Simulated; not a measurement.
# CH5NOSi: molecular dynamics

Purpose: to follow the molecule's vibrations and see whether its bonds hold. The start is relaxed first. Runs: 143 steps of 0.5 fs at constant energy, with velocities drawn for 700 K; 150 steps of 1 fs under a Nosé-Hoover thermostat at 100 K. SMILES of the start: C[Si](N)=O.

Method: RKS B3LYP-D4/def2-SVP.

## Step 1: Starting point

Bond lengths: C1–Si2 1.887 Å, Si2–N3 1.700 Å, Si2–O4 1.508 Å, C1–H5 1.086 Å, C1–H6 1.087 Å, C1–H7 1.088 Å, N3–H8 1.005 Å, N3–H9 1.005 Å. Angles: C1–Si2–N3 106.8°, C1–Si2–O4 128.4°, N3–Si2–O4 124.7°, Si2–C1–H5 110.1°, Si2–C1–H6 112.9°, Si2–C1–H7 110.8°, H5–C1–H6 108.0°, H5–C1–H7 107.2°, H6–C1–H7 107.7°, Si2–N3–H8 125.0°, Si2–N3–H9 121.9°, H8–N3–H9 113.1°.

As a file:

```xyz
9

C    -0.7688    0.9060   -0.6009
Si    0.4815   -0.5026   -0.4795
N     0.6936   -0.8314    1.1754
O     1.1807   -1.2346   -1.5975
H    -0.5997    1.4772   -1.5092
H    -0.7170    1.5915    0.2411
H    -1.7844    0.5190   -0.6497
H     0.2114   -0.3625    1.9220
H     1.3026   -1.5627    1.4983
```

## Step 2: Relaxing the start

Contents of input.yaml:

```yaml
crystal:
  periodic: [false, false, false]
  atoms:
    - { symbol: C, position_ang: [-0.76877, 0.90602, -0.60095] }
    - { symbol: Si, position_ang: [0.4815, -0.50259, -0.47947] }
    - { symbol: "N", position_ang: [0.69364, -0.8314, 1.17539] }
    - { symbol: O, position_ang: [1.18072, -1.23459, -1.59751] }
    - { symbol: H, position_ang: [-0.59968, 1.47722, -1.50918] }
    - { symbol: H, position_ang: [-0.71703, 1.59154, 0.2411] }
    - { symbol: H, position_ang: [-1.7844, 0.51898, -0.64972] }
    - { symbol: H, position_ang: [0.21141, -0.36251, 1.922] }
    - { symbol: H, position_ang: [1.30262, -1.56268, 1.49834] }
basis:
  gaussian: { orbitals: def2-SVP }
hamiltonian:
  xc: b3lyp
  dispersion: d4
relax:
  f_tol: 0.02
  max_steps: 40
```

Run with:

```bash
> dft run input.yaml --threads 1 --pin off --max-ram 2048MiB --backend cpu --events-out ev --progress --plain --runs-dir out
```

Standard output (excerpt; [...] marks lines left out):

```text
Warning: RAYON_NUM_THREADS=1 ignored (pool sized by the plan → 1); use --threads N
[...]
Functional definition: B3LYP
[...]
906 factors; integrals over basis functions are off by at most 5.2e-4 eV
[...]
mean field -12528.88868563 eV, -460.4281668113 hartree, gradient 2.0e-5 eV, S^2 0.000000; 0 other end points of the search recorded, 0 dependent functions left out
[...]
reference -12528.88890849 eV, -460.4281750009 hartree; 20, 20 occupied and 65, 65 virtual orbitals, 906 factors
relax step   1: F+E_penalty+E_count = -12529.15765360 eV  Δ(F+E_penalty+E_count) = +0.000e0 eV  max|allowed force component| = 1.435e0 eV/Å  Δτ_max = 0.0000 Å  (25 SCF iters, accepted)
[...]
relax step   5: F+E_penalty+E_count = -12529.20486688 eV  Δ(F+E_penalty+E_count) = -1.361e-4 eV  max|allowed force component| = 4.793e-2 eV/Å  Δτ_max = 0.0124 Å  (25 SCF iters, accepted)
[...]
relax step   6: F+E_penalty+E_count = -12529.20501838 eV  Δ(F+E_penalty+E_count) = -1.515e-4 eV  max|allowed force component| = 1.378e-2 eV/Å  Δτ_max = 0.0042 Å  (24 SCF iters, accepted)
906 factors; integrals over basis functions are off by at most 5.1e-4 eV
mean field -12528.93667335 eV, -460.4299303272 hartree, gradient 5.6e-6 eV, S^2 0.000000; 1 other end points of the search recorded, 0 dependent functions left out
[...]
reference -12528.93689633 eV, -460.4299385217 hartree; 20, 20 occupied and 65, 65 virtual orbitals, 906 factors
Total energy: -12529.20524136 eV, -460.4398000198 hartree
Atom 0 at    -0.768000     0.913984    -0.612433 Å, force    -0.000134     0.007675    -0.002864 eV/Å
Atom 1 at     0.468608    -0.474496    -0.453802 Å, force     0.005519    -0.013780    -0.001531 eV/Å
Atom 2 at     0.687566    -0.846970     1.187646 Å, force    -0.003452     0.001663    -0.012120 eV/Å
Atom 3 at     1.181655    -1.206475    -1.600093 Å, force    -0.003982     0.009243     0.003311 eV/Å
Atom 4 at    -0.601164     1.458598    -1.553366 Å, force    -0.000821    -0.003843     0.001878 eV/Å
Atom 5 at    -0.709987     1.620816     0.230170 Å, force     0.000272    -0.000960    -0.001988 eV/Å
Atom 6 at    -1.790855     0.502359    -0.641385 Å, force     0.001850    -0.000292     0.002216 eV/Å
Atom 7 at     0.226193    -0.373559     1.956525 Å, force     0.002806    -0.003502     0.005039 eV/Å
Atom 8 at     1.305995    -1.594267     1.486737 Å, force    -0.002059     0.003796     0.006060 eV/Å
Dipole moment:    -0.427398     0.405960     0.851321 e Å
```

It took 29 s on 1 thread of Intel Xeon Platinum 8488C (Sapphire Rapids), shared host; peak memory 0.17 GiB.

Step by step:

```tsv
step	energy from step 1 (eV)	largest force component (eV/Å)
1	0.0000	1.4347
2	-0.0393	0.6562
3	-0.0469	0.0506
4	-0.0471	0.0368
5	-0.0472	0.0479
6	-0.0474	0.0138
```

Step 1 is the start.

After: Bond lengths: C1–Si2 1.866 Å, Si2–N3 1.697 Å, Si2–O4 1.536 Å, C1–H5 1.100 Å, C1–H6 1.101 Å, C1–H7 1.103 Å, N3–H8 1.014 Å, N3–H9 1.015 Å. Angles: C1–Si2–N3 109.3°, C1–Si2–O4 126.8°, N3–Si2–O4 123.9°, Si2–C1–H5 109.9°, Si2–C1–H6 112.2°, Si2–C1–H7 109.8°, H5–C1–H6 109.2°, H5–C1–H7 107.6°, H6–C1–H7 108.0°, Si2–N3–H8 124.9°, Si2–N3–H9 121.7°, H8–N3–H9 113.4°.

## Step 3: Run 1

143 steps of 0.5 fs at constant energy, with velocities drawn for 700 K, from the relaxed start.

Contents of input.yaml:

```yaml
crystal:
  periodic: [false, false, false]
  atoms:
    - { symbol: C, position_ang: [-0.768, 0.913984, -0.612433] }
    - { symbol: Si, position_ang: [0.468608, -0.474496, -0.453802] }
    - { symbol: "N", position_ang: [0.687566, -0.84697, 1.187646] }
    - { symbol: O, position_ang: [1.181655, -1.206475, -1.600093] }
    - { symbol: H, position_ang: [-0.601164, 1.458598, -1.553366] }
    - { symbol: H, position_ang: [-0.709987, 1.620816, 0.23017] }
    - { symbol: H, position_ang: [-1.790855, 0.502359, -0.641385] }
    - { symbol: H, position_ang: [0.226193, -0.373559, 1.956525] }
    - { symbol: H, position_ang: [1.305995, -1.594267, 1.486737] }
basis:
  gaussian: { orbitals: def2-SVP }
hamiltonian:
  xc: b3lyp
  dispersion: d4
md:
  timestep: 0.5
  n_steps: 143
  ensemble: nve
  temperature: 700.0
  initial_velocities: maxwell_boltzmann
  seed: 724826
```

Run with:

```bash
> dft run input.yaml --threads 1 --pin off --max-ram 2048MiB --backend cpu --events-out ev --progress --plain --runs-dir out
```

Standard output (excerpt; [...] marks lines left out):

```text
Warning: RAYON_NUM_THREADS=1 ignored (pool sized by the plan → 1); use --threads N
[...]
Functional definition: B3LYP
[...]
904 factors; integrals over basis functions are off by at most 5.1e-4 eV
[...]
mean field -12528.93667482 eV, -460.4299303813 hartree, gradient 2.0e-5 eV, S^2 0.000000; 0 other end points of the search recorded, 0 dependent functions left out
[...]
reference -12528.93689946 eV, -460.4299386367 hartree; 20, 20 occupied and 65, 65 virtual orbitals, 904 factors
md step     0: t =     0.00 fs  T =   700.0 K  F+E_penalty+E_count = -12529.20501985 eV  E_kin = 0.633374 eV  conserved = -12528.57164586 eV  (25 SCF iters)
[...]
md step    18: t =     9.00 fs  T =   254.4 K  F+E_penalty+E_count = -12528.79824344 eV  E_kin = 0.230161 eV  conserved = -12528.56808240 eV  (26 SCF iters, 3 dispersion substeps)
[...]
md step    36: t =    18.00 fs  T =   289.4 K  F+E_penalty+E_count = -12528.83184483 eV  E_kin = 0.261846 eV  conserved = -12528.56999906 eV  (26 SCF iters, 3 dispersion substeps)
[...]
md step    54: t =    27.00 fs  T =   353.0 K  F+E_penalty+E_count = -12528.88935213 eV  E_kin = 0.319402 eV  conserved = -12528.56994987 eV  (26 SCF iters, 3 dispersion substeps)
[...]
md step    70: t =    35.00 fs  T =   278.5 K  F+E_penalty+E_count = -12528.82049736 eV  E_kin = 0.252021 eV  conserved = -12528.56847627 eV  (26 SCF iters, 3 dispersion substeps)
md step    71: t =    35.50 fs  T =   268.1 K  F+E_penalty+E_count = -12528.81081332 eV  E_kin = 0.242581 eV  conserved = -12528.56823215 eV  (26 SCF iters, 3 dispersion substeps)
```

## Step 4: The output, continued: dynamics from the start

The log, continued (excerpt; [...] marks lines left out):

```text
md step    72: t =    36.00 fs  T =   273.0 K  F+E_penalty+E_count = -12528.81528906 eV  E_kin = 0.247020 eV  conserved = -12528.56826921 eV  (26 SCF iters, 3 dispersion substeps)
[...]
md step    90: t =    45.00 fs  T =   488.8 K  F+E_penalty+E_count = -12529.01261161 eV  E_kin = 0.442248 eV  conserved = -12528.57036365 eV  (26 SCF iters, 3 dispersion substeps)
[...]
md step   108: t =    54.00 fs  T =   314.3 K  F+E_penalty+E_count = -12528.85352124 eV  E_kin = 0.284365 eV  conserved = -12528.56915609 eV  (26 SCF iters, 3 dispersion substeps)
[...]
md step   126: t =    63.00 fs  T =   333.8 K  F+E_penalty+E_count = -12528.87098203 eV  E_kin = 0.302056 eV  conserved = -12528.56892649 eV  (27 SCF iters, 3 dispersion substeps)
[...]
Total energy: -12528.88688513 eV, -460.4281006440 hartree
Atom 0 at    -0.801421     0.915827    -0.604820 Å, force    -0.933799     0.591430     0.144497 eV/Å
Atom 1 at     0.476718    -0.485391    -0.466309 Å, force    -1.252453     1.024906     1.566901 eV/Å
Atom 2 at     0.639669    -0.864095     1.212185 Å, force     0.817872    -1.759466    -1.467146 eV/Å
Atom 3 at     1.210321    -1.191328    -1.595362 Å, force     0.294264    -0.443322    -0.601952 eV/Å
Atom 4 at    -0.679003     1.350998    -1.609642 Å, force    -0.145932    -0.064240    -0.114957 eV/Å
Atom 5 at    -0.579259     1.778279     0.092987 Å, force    -0.084434    -0.825250    -0.271547 eV/Å
Atom 6 at    -1.937667     0.682272    -0.475864 Å, force     1.893639    -0.026347    -0.105506 eV/Å
Atom 7 at     0.763373    -0.222383     1.959736 Å, force    -0.168604     0.841109     0.757115 eV/Å
Atom 8 at     1.245572    -1.696056     1.353150 Å, force    -0.420553     0.661180     0.092595 eV/Å
Dipole moment:    -0.246754     0.429953     0.740213 e Å
```

Wall time 8.1 min (1 thread of Intel Xeon Platinum 8488C (Sapphire Rapids), shared host); peak memory 0.17 GiB.

## Step 5: Frames and traces

The trajectory, every 11 steps (energies from step 0):

```tsv
time (fs)	T (K)	potential energy change (meV/atom)	total energy change (meV/atom)
0.0	700	0.0	0.00
5.5	397	30.6	0.14
11.0	430	27.2	0.10
16.5	330	37.4	0.20
22.0	431	27.1	0.09
27.5	375	32.7	0.10
33.0	325	37.8	0.10
38.5	442	26.2	0.19
44.0	482	22.1	0.16
49.5	442	26.1	0.16
55.0	380	32.3	0.13
60.5	402	30.2	0.19
66.0	345	36.0	0.24
71.5	351	35.4	0.24
```

time (fs), T (K) and a bar:
```
      0.0        700 ##############################
      3.0        364 ############
      6.0        382 #############
      9.5        312 ##########
     12.5        356 ############
     15.5        291 ########
     18.5        246 ######
     22.0        431 ################
     25.0        277 ########
     28.0        371 #############
     31.0        131 
     34.0        323 ##########
     37.5        364 ############
     40.5        419 ###############
     43.5        452 #################
     46.5        379 #############
     49.5        442 ################
     53.0        263 #######
     56.0        375 #############
     59.0        315 ##########
     62.0        391 ##############
     65.5        324 ##########
     68.5        322 ##########
     71.5        351 ############
```

## Step 6: Positions and forces

Extended XYZ, with forces in eV/Å:

```xyz
9
time_fs=9.0 T=254 dE=0.4068
C    -0.761    0.964   -0.638    0.743   -3.061    0.823
Si    0.453   -0.481   -0.436    1.516   -0.439   -1.679
N     0.724   -0.852    1.212   -0.499    0.403   -0.475
O     1.181   -1.207   -1.626   -0.848    0.772    1.344
H    -0.723    1.427   -1.562    0.681    1.253   -2.243
H    -0.691    1.627    0.175   -0.327    1.143    1.370
H    -1.671    0.388   -0.712   -1.228   -0.022    0.547
H    -0.033   -0.648    1.848   -0.056    0.139    0.513
H     1.405   -1.494    1.597    0.018   -0.188   -0.201
9
time_fs=18.0 T=289 dE=0.3732
C    -0.750    0.944   -0.658   -0.579   -1.709    1.476
Si    0.470   -0.496   -0.450   -0.855    1.321    1.932
N     0.722   -0.837    1.231    0.172    0.079   -1.024
O     1.152   -1.181   -1.605    0.882   -0.768   -1.281
H    -0.583    1.440   -1.576   -0.057    0.523   -1.531
H    -0.838    1.673    0.122    0.887    0.822    0.968
H    -1.780    0.556   -0.534   -0.030   -0.340   -0.894
H    -0.070   -0.892    1.843   -0.470    0.242    0.518
H     1.451   -1.472    1.539    0.050   -0.169   -0.163
9
time_fs=27.0 T=353 dE=0.3157
C    -0.762    0.902   -0.637   -0.226    1.068   -1.096
Si    0.471   -0.483   -0.429   -0.742    0.006   -0.471
N     0.707   -0.823    1.223    1.106   -0.420   -0.775
O     1.152   -1.180   -1.623    0.192    0.092    0.380
H    -0.535    1.345   -1.659    0.030   -0.312    0.901
H    -0.534    1.716    0.122   -0.748   -0.783   -0.567
H    -1.861    0.631   -0.775    1.107    0.187    0.803
H    -0.017   -0.948    1.898   -0.727    0.219    0.604
H     1.443   -1.512    1.363    0.008   -0.057    0.222
9
time_fs=36.0 T=273 dE=0.3897
C    -0.754    0.882   -0.651   -0.037    1.830   -0.562
Si    0.452   -0.469   -0.417    0.559   -1.365   -1.828
N     0.713   -0.836    1.208    0.967   -0.535   -0.593
O     1.163   -1.176   -1.628   -0.528    0.767    1.494
H    -0.407    1.266   -1.705   -0.993   -0.315    1.716
H    -0.502    1.680    0.155   -0.678   -0.927   -1.253
H    -1.868    0.623   -0.649    1.357    0.319   -0.015
H     0.034   -0.783    1.935   -0.551    0.205    0.727
H     1.397   -1.579    1.342   -0.095    0.020    0.314
9
time_fs=44.5 T=496 dE=0.1860
C    -0.731    0.893   -0.667   -0.097    1.581   -0.096
Si    0.443   -0.483   -0.442    0.037    0.240    1.774
N     0.730   -0.869    1.202    0.464   -0.595   -0.814
O     1.159   -1.148   -1.583    0.948   -0.995   -1.534
H    -0.564    1.354   -1.683   -0.367   -0.499    0.735
H    -0.694    1.709    0.082    0.586   -0.080   -0.053
H    -1.758    0.585   -0.516   -0.742   -0.509   -0.498
H     0.165   -0.524    1.941   -0.601    0.481    0.852
H     1.314   -1.653    1.513   -0.228    0.376   -0.366
9
time_fs=53.5 T=279 dE=0.3841
C    -0.753    0.951   -0.660    1.212   -1.756    0.020
Si    0.437   -0.495   -0.435    0.715    0.510   -0.228
N     0.723   -0.892    1.197   -0.007   -0.465   -0.673
O     1.190   -1.155   -1.590    0.033   -0.481   -0.441
H    -0.815    1.343   -1.641    0.781    0.586   -1.539
H    -0.620    1.729    0.039   -0.212    1.112    1.282
H    -1.679    0.444   -0.632   -1.951   -0.463    0.905
H     0.399   -0.260    1.889   -0.383    0.511    1.071
H     1.230   -1.701    1.571   -0.188    0.447   -0.396
9
time_fs=62.5 T=363 dE=0.3077
C    -0.791    0.965   -0.650    0.108   -2.649    1.818
Si    0.449   -0.494   -0.431    0.799    0.173   -1.880
N     0.682   -0.880    1.197    0.340   -1.267   -0.272
O     1.222   -1.184   -1.618   -1.146    0.657    1.398
H    -0.674    1.319   -1.629   -0.165    0.744   -1.777
H    -0.707    1.726    0.093    0.530    1.023    0.709
H    -1.783    0.527   -0.414    0.007    0.068   -0.635
H     0.656   -0.194    1.913   -0.263    0.714    0.901
H     1.204   -1.720    1.484   -0.210    0.537   -0.261
9
time_fs=71.5 T=351 dE=0.3184
C    -0.801    0.916   -0.605   -0.934    0.591    0.144
Si    0.477   -0.485   -0.466   -1.252    1.025    1.567
N     0.640   -0.864    1.212    0.818   -1.760   -1.467
O     1.210   -1.191   -1.595    0.294   -0.443   -0.602
H    -0.679    1.351   -1.610   -0.146   -0.064   -0.115
H    -0.579    1.778    0.093   -0.084   -0.825   -0.272
H    -1.938    0.682   -0.476    1.894   -0.026   -0.105
H     0.763   -0.222    1.960   -0.169    0.841    0.757
H     1.246   -1.696    1.353   -0.421    0.661    0.093
```

On run 1: The temperature starts at 700 K and averages 364 K in the second half, where it ranges from 263 to 496 K; a mean near half the start is what vibrations about a minimum give, since they share energy equally between motion and strain. The total energy strays from its start by at most 0.51 meV/atom, 1.5 % of the mean kinetic energy, which is good for a step of 0.5 fs. No bond forms or breaks.

(Part 1 of 2 ends here.)
